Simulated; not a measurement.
**ClGaHO: relaxed scan of one distance**

The task is a relaxed scan of one distance, for ClGaHO. SMILES: [OH][Ga][Cl].

All numbers are computed with the Python package of the program. Level of theory: PBE0+D3(BJ)/def2-SVP.

## (1) Starting point

Bond lengths: O1–Ga2 1.786 Å, Ga2–Cl3 2.286 Å, O1–H4 1.037 Å. Angles: O1–Ga2–Cl3 92.3°, Ga2–O1–H4 125.3°.

No structure file is read: the coordinates are typed or built in the script.

## (2) The script

Input file clgaho_relaxed_scan.py:

```python
# -*- coding: utf-8 -*-
import dft
import numpy as np

BASIS_SET = "def2-SVP"
FUNCTIONAL = "PBE0"
DISPERSION = "d3bj"


def main():
    geometry_ang = [
        ("O", [0.7989, -0.1013, -0.5823]),
        ("Ga", [-0.3247, -1.0756, 0.4062]),
        ("Cl", [-1.9246, 0.5572, 0.3661]),
        ("H", [1.5059, 0.5595, -0.2103]),
    ]
    molecule = dft.Crystal.molecule()
    for symbol, xyz in geometry_ang:
        molecule = molecule.atom(symbol, xyz)

    calc = (
        molecule.calculation()
        .basis(gaussian=BASIS_SET)
        .functional(FUNCTIONAL, dispersion=DISPERSION)
        .spin("collinear", total=1)
    )
    symbols = [site.symbol for site in molecule.cartesian_sites]
    pairs = [(0, 1), (0, 3), (1, 2)]
    print("held (A)   E (eV)        ", "  ".join(f"{symbols[i]}{i}-{symbols[j]}{j}" for i, j in pairs))
    for length in [0.95, 1.04, 1.12, 1.24, 1.4]:
        r = calc.relax(constraints=[dft.DistanceConstraint((0, 3), at=length)], force_tolerance=0.02, max_steps=60).run(threads=1, backend="cpu").report
        xyz = np.array(r["positions_ang"])
        print(f"{length:6.2f} {r['free_energy_ev']:14.5f}  ", "  ".join(f"{np.linalg.norm(xyz[i] - xyz[j]):.3f}" for i, j in pairs))


if __name__ == "__main__":
    main()
```

## (3) What the engine is handed

The package turns the script's settings into the engine's input (first run):

```yaml
crystal:
  periodic: [false, false, false]
  atoms:
    - { symbol: O, position_ang: [0.7989, -0.1013, -0.5823] }
    - { symbol: Ga, position_ang: [-0.3247, -1.0756, 0.4062] }
    - { symbol: Cl, position_ang: [-1.9246, 0.5572, 0.3661] }
    - { symbol: H, position_ang: [1.5059, 0.5595, -0.2103] }
basis:
  gaussian:
    orbitals: def2-SVP
hamiltonian:
  xc: pbe0
  dispersion: d3bj
magnetization:
  spin_polarized: true
  initial_magnetization: 1.0
relax:
  f_tol: 0.02
  max_steps: 60
  constraints:
    - { distance: [0, 3], at: 0.95 }
```

## (4) Launch

The run is started by

```
> python clgaho_relaxed_scan.py
```

Output:

```text
held (A)   E (eV)         O0-Ga1  O0-H3  Ga1-Cl2
DeckWarning: relax.constraints: the input's atoms, or those drawn, lie off the distances that are held; a relaxation that starts there is brought onto them ahead of its first SCF, by positions alone, an atom by 4.34e-2 Å at the most. With the symmetry detection on, the symmetry is detected on the input's atoms as so brought (as typed, where only the drawn atoms reach the distances), and notices that speak of the structure as typed mean those atoms
  0.95   -66939.90687   1.790  0.950  2.182
  1.04   -66939.79634   1.794  1.040  2.183
  1.12   -66939.48125   1.795  1.120  2.184
  1.24   -66938.83287   1.798  1.240  2.185
  1.40   -66937.88198   1.798  1.400  2.184
```

(Warnings from the package without file and line, repeats left out.)

Wall time 2.7 min (1 thread of Arm Neoverse V2, shared host); peak memory 0.26 GiB.

## (5) The runs side by side

The 5 runs, in the order started:

```csv
run,distance (Å),energy from run 1 (eV),<S²>,SCF cycles in all,CPU time (s)
1,0.95,0.0000,0.75,94,32
2,1.04,0.1105,0.75,81,27
3,1.12,0.4256,0.75,92,31
4,1.24,1.0740,0.75,96,34
5,1.40,2.0249,0.75,113,39
```

## (6) Path of the relaxation of run 1

Relaxation path:

| step | energy from step 1 (eV) | largest force component (eV/Å) |
| --- | --- | --- |
| 1 | 0.0000 | 1.8438 |
| 2 | -0.3420 | 1.1151 |
| 3 | -0.4099 | 0.7050 |
| 4 | -0.4828 | 0.3652 |
| 5 | -0.4975 | 0.1973 |
| 6 | -0.4779 | 0.8655 |
| 7 | -0.5136 | 0.0543 |
| 8 | -0.5150 | 0.0800 |
| 9 | -0.5154 | 0.0486 |
| 10 | -0.5156 | 0.0044 |

Step 1 is the start. Step 6 was tried and not accepted.

Before: Bond lengths: O1–Ga2 1.786 Å, Ga2–Cl3 2.286 Å, O1–H4 1.037 Å. Angles: O1–Ga2–Cl3 92.3°, Ga2–O1–H4 125.3°.

After: Bond lengths: O1–Ga2 1.790 Å, Ga2–Cl3 2.182 Å, O1–H4 0.950 Å. Angles: O1–Ga2–Cl3 117.8°, Ga2–O1–H4 112.9°.

## (7) How the relaxation of run 5 went

Relaxation path:

| step | E - E(step 1) (eV) | largest force component (eV/Å) |
| --- | --- | --- |
| 1 | 0.0000 | 2.7827 |
| 2 | -0.5515 | 0.9686 |
| 3 | -0.6921 | 0.6093 |
| 4 | -0.7103 | 0.2130 |
| 5 | -0.7214 | 0.1380 |
| 6 | -0.7541 | 0.4345 |
| 7 | -0.7678 | 0.6564 |
| 8 | -0.8044 | 0.2243 |
| 9 | -0.7914 | 0.1077 |
| 10 | -0.8103 | 0.1614 |
| 11 | -0.8113 | 0.0080 |

Step 1 is the start. Step 9 was tried and not accepted.

Before: Bond lengths: O1–Ga2 1.786 Å, Ga2–Cl3 2.286 Å, O1–H4 1.037 Å. Angles: O1–Ga2–Cl3 92.3°, Ga2–O1–H4 125.3°.

After: Bond lengths: O1–Ga2 1.798 Å, Ga2–Cl3 2.184 Å. Angles: O1–Ga2–Cl3 118.0°.

## (8) What came out

```
                  quantity     value
             runs compared         5
           range of energy  2.025 eV
lowest point, distance (Å)      0.95
```

**Reading.** The lowest point is at the first value of the scan; the highest lies 2.025 eV above it. The distance scanned is the script's pair 0, 3. Run 1: After 8 moves the largest shift is 0.529 Å, of atom 1 (O). Run 5: After 9 moves the largest shift is 0.612 Å, of atom 1 (O). The energies are electronic: no zero-point or thermal terms, and the basis set is short of its limit. The species is open-shell (spin multiplicity 2).
